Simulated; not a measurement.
Task: vertical spin-state energies of C2H5AlS, SMILES [CH2]1[AlH][CH2]S1, with the DFT code, driven from Python. Give the script and its output. Level of theory (for the species named): MP2, def2-SVP basis, multiplicity 1.

```yaml
atoms:
  - { symbol: C, position_ang: [-0.5664, 0.8104, -0.7243] }
  - { symbol: Al, position_ang: [1.1398, 0.0447, -0.3128] }
  - { symbol: C, position_ang: [-0.1236, -0.8983, 0.9003] }
  - { symbol: S, position_ang: [-1.5704, -0.0719, 0.4315] }
  - { symbol: H, position_ang: [-0.9201, 0.6462, -1.8005] }
  - { symbol: H, position_ang: [-0.6398, 1.9558, -0.5055] }
  - { symbol: H, position_ang: [2.7110, 0.1216, -0.7207] }
  - { symbol: H, position_ang: [-0.0950, -1.9706, 0.6937] }
  - { symbol: H, position_ang: [0.1530, -0.6841, 2.0211] }
```

The script, `spin_c2h5als.py`:
```python
# -*- coding: utf-8 -*-
import dft as az
from ase import Atoms

BASIS = "def2-SVP"
LEVEL = "mp2"


def main():
    atoms = Atoms(["C", "Al", "C", "S", "H", "H", "H", "H", "H"], positions=[
        [-0.5664, 0.8104, -0.7243],
        [1.1398, 0.0447, -0.3128],
        [-0.1236, -0.8983, 0.9003],
        [-1.5704, -0.0719, 0.4315],
        [-0.9201, 0.6462, -1.8005],
        [-0.6398, 1.9558, -0.5055],
        [2.711, 0.1216, -0.7207],
        [-0.095, -1.9706, 0.6937],
        [0.153, -0.6841, 2.0211],
    ])
    c2h5als = az.Crystal.molecule_from_ase(atoms)

    calculation = c2h5als.calculation()
    calculation = calculation.basis(gaussian=BASIS)
    calculation = calculation.correlation(LEVEL)
    found = {}
    for unpaired in [0, 2]:
        report = calculation.spin("collinear", total=unpaired).run(threads=1, pin="off").report
        s = unpaired / 2
        found[unpaired] = report["free_energy_ev"]
        print(f"2S+1 = {unpaired + 1}: E = {found[unpaired]:.5f} eV, <S^2> = {abs(report['mean_field']['state']['spin_squared']):.3f} (pure state {s * (s + 1):.2f})")
    lowest = min(found, key=found.get)
    for unpaired, e in found.items():
        print(f"multiplicity {unpaired + 1}: {96.485332 * (e - found[lowest]):.1f} kJ/mol above the lowest")


if __name__ == "__main__":
    main()
```

```console
$ python spin_c2h5als.py
2S+1 = 1: E = -19544.29996 eV, <S^2> = 0.000 (pure state 0.00)
2S+1 = 3: E = -19540.30345 eV, <S^2> = 2.039 (pure state 2.00)
multiplicity 1: 0.0 kJ/mol above the lowest
multiplicity 3: 385.6 kJ/mol above the lowest
```

In order: multiplicity 1 (+0.00 eV) and multiplicity 3 (+4.00 eV), all at the one geometry.

Reading the output:
- These settings explore the input space; basis and method may be short of convergence.
- The geometry is a force-field or estimated start, not a minimum of this method, and the basis set is short of its limit. All parts are taken at fixed geometry, without zero-point energy.
- S² is that of the Hartree-Fock reference.
- Run time: 9.1 s on 1 thread of Arm Neoverse V1, with other jobs on the host, peak memory 0.27 GiB.

(A comment or docstring line of the script was reworded after the run, the code is as it ran; lines on the test bed's own set-up are left out of the output.)
